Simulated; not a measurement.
# LaP: the structure under pressure, part 3 of 4

The task, for LaP: follow the structure under pressure.

DFT PBEsol, scalar-relativistic, plane waves, PAW.

## Step 4: Relaxing cell and atoms: 35 GPa

input.yaml

```yaml
crystal:
  lattice:
    - [3.6035682674, 0.0, 0.0]
    - [0.0, 3.6035682674, 0.0]
    - [0.0, 0.0, 2.8107832486]
  atoms:
    - { symbol: La, position: [0.0, 0.0, 0.0] }
    - { symbol: P, position: [0.5, 0.5, 0.5] }
scf:
  occupations: { method: gaussian, width: 0.05 }
output:
  forces: true
  stress: true
  eigenvalues: true
kpoints:
  mp_grid: { grid: [12, 12, 14] }
hamiltonian:
  xc: pbesol
relax:
  f_tol: 0.005
  max_steps: 60
  cell: { stress_tol: 0.03, p_target: 35.0 }
```

Launch:

```bash
> dft run input.yaml --threads 4 --pin off --max-ram 8192MiB --backend cpu --events-out ev --progress --plain --runs-dir out
```

The log of the run:

```text
Warning: RAYON_NUM_THREADS=4 ignored (pool sized by the plan → 4); use --threads N
Engine: dft, x86_64-unknown-linux-gnu
Pseudopotentials: kind: paw
Pseudopotential: La, paw, valence charge 11, recommended cutoff 420 eV (normal), La.paw
Pseudopotential: P, paw, valence charge 5, recommended cutoff 420 eV (normal), P.paw
Functional definition: PBEsol
  exchange = pbesol_x
  correlation = pbesol_c
Crystal: 2 atoms, lattice volume = 36.500 Å³
Basis set: ecut = 420 eV, 721 PW (Γ), exchange–correlation on 50×50×40 points (8 copies of the dense FFT grid, shifted against one another)
Bands: 12, of which v1, the nominal top of the filled ones, is band 8 counted from 1 (7 counted from 0)
Symmetry: 16 space group operations
Space group: P4/mmm (ITA 123), of the structure as read, at distance tolerance 3.3e-5 Å
k-points: 224 of 2016
Non-local potential: La, projectors of the file, l = 0: 3, l = 1: 2, l = 2: 2, l = 3: 3
Non-local potential: P, projectors of the file, l = 0: 2, l = 1: 2, l = 2: 2
PAW form: soft (Blöchl's): semilocal exchange-correlation on the pseudo side does not see the compensation charge
PAW frozen core: La, regenerated for the run's functional, and the local potential with it (the file was generated under x = pbe(κ = 0.804, μ = 0.2195149727645171), c = pbe(β = 0.06672455060314922))
PAW frozen core: P, regenerated for the run's functional, and the local potential with it (the file was generated under x = pbe(κ = 0.804, μ = 0.2195149727645171), c = pbe(β = 0.06672455060314922))
PAW one-centre angular grid: La, 590 points (default); XC on 64 Gauss nodes
PAW one-centre angular grid: P, 110 points (default); XC on 64 Gauss nodes
Initial density: superposition of atomic densities (neutral atoms: chi_scale 0, normalization atom), corrected by the library's trained network
Initial wavefunctions: pseudopotential atomic-orbital guess
Functional: x = pbesol(κ = 0.804, μ = 0.12345679012345678), c = pbesol(β = 0.046)
SCF iter   1: F=—  HF=-6902.997865 eV  |F-HF|=—  |Δ(HF+E_count)|=         —  Δρ=7.50e-3  dr2=1.71e-2  ethr=1.77e-3  ⟨swp⟩=5.0  Hψ=14919  notcnv=0
preconditioner: auto → none  [metal: Δε(μ)=0.013 eV  Ē_g=11.493 eV  σ=0.050 eV  W_gap=0.15  n_scr=6 (ndim 8)  ℏωp=23.0 eV  f_vac=0.000  D(μ)=0.58/eV (n_scr^D=0)  sad-step TF]
SCF iter   2: F=—  HF=-6902.994408 eV  |F-HF|=—  |Δ(HF+E_count)|=   3.46e-3  Δρ=4.08e-3  dr2=4.74e-3  ethr=1.07e-4  ⟨swp⟩=2.4  Hψ=5889  notcnv=0  defer=13
SCF iter   3: F=—  HF=-6902.993700 eV  |F-HF|=—  |Δ(HF+E_count)|=   7.08e-4  Δρ=1.43e-3  dr2=1.68e-3  ethr=2.96e-5  ⟨swp⟩=2.2  Hψ=4018  notcnv=0  defer=13
SCF iter   4: F=—  HF=-6902.993267 eV  |F-HF|=—  |Δ(HF+E_count)|=   4.33e-4  Δρ=2.42e-4  dr2=2.56e-5  ethr=1.05e-5  ⟨swp⟩=2.0  Hψ=4523  notcnv=0  defer=13
SCF iter   5: F=—  HF=-6902.993261 eV  |F-HF|=—  |Δ(HF+E_count)|=   5.73e-6  Δρ=5.57e-5  dr2=7.11e-7  ethr=1.60e-7  ⟨swp⟩=2.2  Hψ=3862  notcnv=0  defer=13
SCF iter   6: F=-6902.993261 eV  HF=-6902.993261 eV  |F-HF|=3.01e-9  |Δ(HF+E_count)|=   7.03e-8  Δρ=7.48e-6  dr2=1.04e-8  ethr=6.25e-10  ⟨swp⟩=6.4  Hψ=13313  notcnv=0
SCF 1 converged in 6 iterations: F = -6902.993261 eV  dr2 = 1.04e-8
relax step   1: F+E_penalty+E_count = -6902.99326115 eV  Δ(F+E_penalty+E_count) = +0.000e0 eV  max|allowed force component| = 5.916e-30 eV/Å  Δτ_max = 0.0000 Å  P = +26.905 GPa  Ω = 36.500 Å³  (6 SCF iters, dr2 threshold 1.00e-7 eV, accepted)
Crystal: 2 atoms, lattice volume = 33.754 Å³
Basis set: ecut = 420 eV, 669 PW (Γ), exchange–correlation on 50×50×40 points (8 copies of the dense FFT grid, shifted against one another)
Initial density: handed on by an earlier stage of this run
Initial wavefunctions: those handed on with the density
iter 1 solved again at ethr=4.26e-4 eV; its pass at ethr=3.10e-3 eV (dr2=6.81e-2 eV) is discarded
SCF iter   1: F=—  HF=-6902.547396 eV  |F-HF|=—  |Δ(HF+E_count)|=         —  Δρ=1.01e-2  dr2=6.86e-2  ethr=4.26e-4  ⟨swp⟩=1.1  Hψ=27870  notcnv=0
preconditioner: auto → none  [metal: Δε(μ)=0.018 eV  Ē_g=11.772 eV  σ=0.050 eV  W_gap=0.21  n_scr=6 (ndim 8)  ℏωp=23.9 eV  f_vac=0.000  D(μ)=0.97/eV (n_scr^D=6)]
SCF iter   2: F=—  HF=-6902.534508 eV  |F-HF|=—  |Δ(HF+E_count)|=   1.29e-2  Δρ=5.88e-3  dr2=2.49e-2  ethr=4.26e-4  ⟨swp⟩=3.6  Hψ=5759  notcnv=0
SCF iter   3: F=—  HF=-6902.527829 eV  |F-HF|=—  |Δ(HF+E_count)|=   6.68e-3  Δρ=1.76e-3  dr2=7.77e-4  ethr=1.56e-4  ⟨swp⟩=2.9  Hψ=5095  notcnv=0
SCF iter   4: F=—  HF=-6902.527583 eV  |F-HF|=—  |Δ(HF+E_count)|=   2.47e-4  Δρ=4.95e-4  dr2=3.04e-5  ethr=4.86e-6  ⟨swp⟩=2.4  Hψ=4441  notcnv=0
SCF iter   5: F=—  HF=-6902.527574 eV  |F-HF|=—  |Δ(HF+E_count)|=   8.86e-6  Δρ=6.82e-5  dr2=8.27e-7  ethr=1.90e-7  ⟨swp⟩=1.9  Hψ=3736  notcnv=0
SCF iter   6: F=-6902.527574 eV  HF=-6902.527574 eV  |F-HF|=2.57e-9  |Δ(HF+E_count)|=   7.73e-8  Δρ=1.20e-5  dr2=1.80e-8  ethr=1.25e-9  ⟨swp⟩=6.9  Hψ=15001  notcnv=0
SCF 2 converged in 6 iterations: F = -6902.527574 eV  dr2 = 1.80e-8
relax step   2: F+E_penalty+E_count = -6902.52757363 eV  Δ(F+E_penalty+E_count) = +4.657e-1 eV  max|allowed force component| = 3.698e-31 eV/Å  Δτ_max = 0.0000 Å  P = +42.744 GPa  Ω = 33.754 Å³  energy of the carried Pulay correction = +3.402e-4 eV  (6 SCF iters, dr2 threshold 2.00e-7 eV, accepted)
Crystal: 2 atoms, lattice volume = 35.218 Å³
Basis set: ecut = 420 eV, 693 PW (Γ), exchange–correlation on 50×50×40 points (8 copies of the dense FFT grid, shifted against one another)
iter 1 solved again at ethr=5.48e-5 eV; its pass at ethr=3.10e-3 eV (dr2=8.77e-3 eV) is discarded
SCF iter   1: F=—  HF=-6902.881680 eV  |F-HF|=—  |Δ(HF+E_count)|=         —  Δρ=3.77e-3  dr2=8.80e-3  ethr=5.48e-5  ⟨swp⟩=1.3  Hψ=26468  notcnv=0
preconditioner: auto → none  [metal: Δε(μ)=0.005 eV  Ē_g=11.593 eV  σ=0.050 eV  W_gap=0.05  n_scr=6 (ndim 8)  ℏωp=23.4 eV  f_vac=0.000  D(μ)=0.79/eV (n_scr^D=4)]
SCF iter   2: F=—  HF=-6902.879261 eV  |F-HF|=—  |Δ(HF+E_count)|=   2.42e-3  Δρ=1.80e-3  dr2=2.13e-3  ethr=5.48e-5  ⟨swp⟩=2.4  Hψ=4773  notcnv=0
SCF iter   3: F=—  HF=-6902.878715 eV  |F-HF|=—  |Δ(HF+E_count)|=   5.47e-4  Δρ=6.51e-4  dr2=1.89e-4  ethr=1.33e-5  ⟨swp⟩=2.3  Hψ=4785  notcnv=0
SCF iter   4: F=—  HF=-6902.878652 eV  |F-HF|=—  |Δ(HF+E_count)|=   6.30e-5  Δρ=2.34e-4  dr2=1.23e-5  ethr=1.18e-6  ⟨swp⟩=2.4  Hψ=4023  notcnv=0
SCF iter   5: F=—  HF=-6902.878642 eV  |F-HF|=—  |Δ(HF+E_count)|=   9.16e-6  Δρ=3.38e-5  dr2=2.00e-7  ethr=7.68e-8  ⟨swp⟩=2.4  Hψ=3836  notcnv=0
SCF iter   6: F=-6902.878642 eV  HF=-6902.878642 eV  |F-HF|=5.11e-10  |Δ(HF+E_count)|=   1.55e-7  Δρ=3.15e-6  dr2=1.44e-9  ethr=1.25e-9  ⟨swp⟩=6.4  Hψ=14602  notcnv=0
SCF 3 converged in 6 iterations: F = -6902.878642 eV  dr2 = 1.44e-9
relax step   3: F+E_penalty+E_count = -6902.87864232 eV  Δ(F+E_penalty+E_count) = -3.511e-1 eV  max|allowed force component| = 4.684e-31 eV/Å  Δτ_max = 0.0000 Å  P = +33.807 GPa  Ω = 35.218 Å³  energy of the carried Pulay correction = +1.614e-4 eV  (6 SCF iters, dr2 threshold 2.00e-7 eV, accepted)
Crystal: 2 atoms, lattice volume = 35.015 Å³
Basis set: ecut = 420 eV, 685 PW (Γ), exchange–correlation on 50×50×40 points (8 copies of the dense FFT grid, shifted against one another)
iter 1 solved again at ethr=4.26e-7 eV; its pass at ethr=3.10e-3 eV (dr2=6.81e-5 eV) is discarded
SCF iter   1: F=—  HF=-6902.835062 eV  |F-HF|=—  |Δ(HF+E_count)|=         —  Δρ=3.23e-4  dr2=6.42e-5  ethr=4.26e-7  ⟨swp⟩=2.0  Hψ=25405  notcnv=0
preconditioner: auto → none  [metal: Δε(μ)=0.014 eV  Ē_g=11.599 eV  σ=0.050 eV  W_gap=0.16  n_scr=6 (ndim 8)  ℏωp=23.5 eV  f_vac=0.000  D(μ)=0.95/eV (n_scr^D=6)]
SCF iter   2: F=—  HF=-6902.835060 eV  |F-HF|=—  |Δ(HF+E_count)|=   2.14e-6  Δρ=1.87e-4  dr2=2.48e-5  ethr=4.01e-7  ⟨swp⟩=2.4  Hψ=4113  notcnv=0
SCF iter   3: F=—  HF=-6902.835053 eV  |F-HF|=—  |Δ(HF+E_count)|=   7.03e-6  Δρ=7.01e-5  dr2=1.10e-6  ethr=1.55e-7  ⟨swp⟩=2.0  Hψ=3588  notcnv=0
SCF iter   4: F=-6902.835052 eV  HF=-6902.835052 eV  |F-HF|=1.83e-8  |Δ(HF+E_count)|=   7.97e-7  Δρ=1.21e-5  dr2=1.97e-8  ethr=1.25e-9  ⟨swp⟩=6.9  Hψ=15426  notcnv=0
SCF 4 converged in 4 iterations: F = -6902.835052 eV  dr2 = 1.97e-8
relax step   4: F+E_penalty+E_count = -6902.83505186 eV  Δ(F+E_penalty+E_count) = +4.359e-2 eV  max|allowed force component| = 1.578e-30 eV/Å  Δτ_max = 0.0000 Å  P = +35.005 GPa  Ω = 35.015 Å³  energy of the carried Pulay correction = +1.862e-4 eV  (4 SCF iters, dr2 threshold 2.00e-7 eV, accepted)
Basis set: ecut = 420 eV, 685 PW (Γ), exchange–correlation on 48×48×40 points (8 copies of the dense FFT grid, shifted against one another)
Initial wavefunctions: pseudopotential atomic-orbital guess (no wavefunctions were taken with the density)
iter 1 solved again at ethr=3.71e-8 eV; its pass at ethr=3.10e-3 eV (dr2=5.94e-6 eV) is discarded
SCF iter   1: F=—  HF=-6902.835015 eV  |F-HF|=—  |Δ(HF+E_count)|=         —  Δρ=5.85e-5  dr2=1.34e-7  ethr=3.71e-8  ⟨swp⟩=3.0  Hψ=22773  notcnv=0
preconditioner: auto → none  [metal: Δε(μ)=0.014 eV  Ē_g=11.597 eV  σ=0.050 eV  W_gap=0.16  n_scr=6 (ndim 8)  ℏωp=23.5 eV  f_vac=0.000  D(μ)=0.96/eV (n_scr^D=6)]
SCF iter   2: F=—  HF=-6902.835026 eV  |F-HF|=—  |Δ(HF+E_count)|=   1.09e-5  Δρ=2.95e-5  dr2=3.29e-8  ethr=8.35e-10  ⟨swp⟩=2.5  Hψ=4466  notcnv=0
SCF iter   3: F=—  HF=-6902.835026 eV  |F-HF|=—  |Δ(HF+E_count)|=   1.02e-7  Δρ=1.90e-6  dr2=1.08e-9  ethr=2.05e-10  ⟨swp⟩=2.7  Hψ=4340  notcnv=0
SCF iter   4: F=—  HF=-6902.835026 eV  |F-HF|=—  |Δ(HF+E_count)|=  1.22e-10  Δρ=5.24e-7  dr2=1.56e-10  ethr=6.72e-12  ⟨swp⟩=2.1  Hψ=4227  notcnv=0
SCF iter   5: F=—  HF=-6902.835026 eV  |F-HF|=—  |Δ(HF+E_count)|=  4.00e-11  Δρ=2.61e-7  dr2=7.50e-12  ethr=1.00e-12  ⟨swp⟩=2.0  Hψ=3618  notcnv=0
SCF iter   6: F=-6902.835026 eV  HF=-6902.835026 eV  |F-HF|=3.64e-12  |Δ(HF+E_count)|=  8.19e-12  Δρ=3.59e-8  dr2=1.90e-13  ethr=1.00e-12  ⟨swp⟩=5.0  Hψ=10097  notcnv=0
SCF 5 converged in 6 iterations: F = -6902.835026 eV  dr2 = 1.90e-13
relax step   5: F+E_penalty+E_count = -6902.83502576 eV  Δ(F+E_penalty+E_count) = +2.610e-5 eV  max|allowed force component| = 3.155e-30 eV/Å  Δτ_max = 0.0000 Å  P = +35.011 GPa  Ω = 35.015 Å³  stress off target by 1.63e-2 GPa  SCF on the basis re-selected at this cell (its energy is not comparable with the rows above)  (6 SCF iters)
basis re-selected at this cell: Δ(F+E_penalty+E_count) = +2.610e-5 eV, ΔP = +0.006 GPa vs the last step (what re-selecting the basis moved, of the pressure what is left beyond the Pulay correction that the steps carried, after the strain that the cell walked since its last selection, with what the two solves' SCF thresholds leave and, on support functions, any second-order correction that the steps lacked; it is no measure of the basis error at this ecutwfc). The dense FFT grid was sized anew with the basis: this SCF ran on 24×24×20 points, the steps before it on 25×25×20, so part of this shift can come from that change (see relax.cell in the input reference). This SCF's stress stands 1.63e-2 GPa from its target on what of the cell is left free (relax.cell.stress_tol is 3.00e-2 GPa) and its largest allowed force component is 3.16e-30 eV/Å (relax.f_tol is 5.00e-3 eV/Å): within both
SCF converged after 6 iterations
Free energy (F): -6902.835026 eV
Harris-Foulkes:  -6902.835026 eV  (|F-HF|=3.64e-12)
Internal energy: -6902.833825 eV  (E = F + TS)
E sigma→0 (E₀):  -6902.834425 eV
Entropy (-TS):   -0.001201 eV (-0.600 meV/atom)
Fermi energy:    16.626630 eV
--- Per-component energies (eV) ---
  E_band       = 70.037563
  E_kinetic    = 279.135449
  E_local      = -192.525548  (includes V_loc(G=0)·N_el)
  E_nonlocal   = 134.037937
  E_hartree    = 70.466986
  E_xc         = -206.526699
  E_vxc        = -217.414919  (∫ρ·V_xc dr)
  E_paw        = -5884.668701  (= ΣΔE_a)
  E_vpaw       = -74.129327  (= ΣTr[D̂ρ^β])
  E_aug_tail   = 0.000002  (compensation charges beyond the density's cutoff)
  E_ewald      = -1102.968856
  E_core_change = 0.215606  (= ΣΔE_core)
  E_smearing   = -0.001201  (= −TS)
  E_closure    = 0.000000  (closes the sum)
  Σ components = -6902.835026   (vs F -6902.835026, Δ=0.00e0)
--- Forces (eV/Å), atoms counted from 1 ---
  atom   1  La    -0.00000000     0.00000000     0.00000000
  atom   2  P      0.00000000    -0.00000000     0.00000000
  max |Σ_I F_I| component: 7.89e-31 eV/Å
--- Stress (GPa, compression-positive) ---
       35.007772       0.000000      -0.000000
        0.000000      35.007772      -0.000000
       -0.000000      -0.000000      35.016273
  P = ⅓ Tr σ = 35.0106 GPa (350.106 kbar)
--- Band table (eV; the first three rows and the last of 224) ---
  k-point 0: bands = ["-15.8061", "1.0013", "1.0013", "2.7199", "4.9795", "14.1766", "14.9931", "16.2989", "16.2989", "18.3828", "19.2991", "19.2991"]
  k-point 1: bands = ["-15.7692", "1.0365", "1.0365", "2.3186", "5.1784", "14.2476", "15.2934", "16.2414", "16.2414", "18.0610", "19.2753", "19.2753"]
  k-point 2: bands = ["-15.6634", "1.1371", "1.1371", "1.4085", "5.5953", "14.4590", "15.6432", "16.0461", "16.0461", "17.6956", "19.2239", "19.2239"]
  k-point 223: bands = ["-14.5924", "-1.2686", "0.4783", "0.4783", "8.0398", "10.4857", "10.7435", "10.7435", "19.5150", "19.8636", "19.8636", "20.0519"]
--- Relaxed structure (4 steps of the walk, 4 accepted, 1 SCFs on fresh bases) ---
  F+E_penalty+E_count = -6902.83502576 eV   max|allowed force component| = 3.155e-30 eV/Å   (the final SCF, on the basis selected at the relaxed cell)
  cell:  # Å, volume = 35.0147 Å³
    - [3.4524336620154132, 1.2553366309062854e-33, -3.97522647909467e-33]
    - [4.184455436354285e-34, 3.4524336620154132, 6.0151546897592846e-34]
    - [-3.100677743160627e-33, 4.69182065805898e-34, 2.937643996363198]
  atoms:
    - { symbol: La, position: [1.0271476317943609e-34, 1.5365460508143284e-34, 1.0063777088566615e-34] }
    - { symbol: P, position: [0.4999999999999999, 0.4999999999999999, 0.4999999999999999] }
```

It took 8 s on 4 threads of Intel Xeon Platinum 8488C (Sapphire Rapids), shared host; peak memory 0.5 GiB.

Relaxation path:

```
step  energy from step 1 (eV/cell)  largest force component (eV/Å)  pressure (GPa)  volume (Å³)
   1                        0.0000                          0.0000           26.91        36.50
   2                        0.4657                          0.0000           42.74        33.75
   3                        0.1146                          0.0000           33.81        35.22
   4                        0.1582                          0.0000           35.00        35.01
   5                        0.1582                          0.0000           35.01        35.01
```

Step 1 is the start. Step 5 repeats the geometry before it on a plane-wave basis chosen anew for that cell, so its energy need not be comparable with the rows above.

«Before» is this run's own start.

|  | before | after | change |
| --- | --- | --- | --- |
| a (Å) | 3.604 | 3.452 | -4.2 % |
| b (Å) | 3.604 | 3.452 | -4.2 % |
| c (Å) | 2.811 | 2.938 | +4.5 % |
| volume (Å³/atom) | 18.25 | 17.51 | -4.1 % |
| shortest distance (Å) | 2.811 | 2.849 | +1.4 % |
| space group (0.01 Å) | P4/mmm | P4/mmm | same |

Forces and stress were held to the start's 16 operations: a distortion of lower symmetry was not tested.

(Part 3 of 4 ends here.)
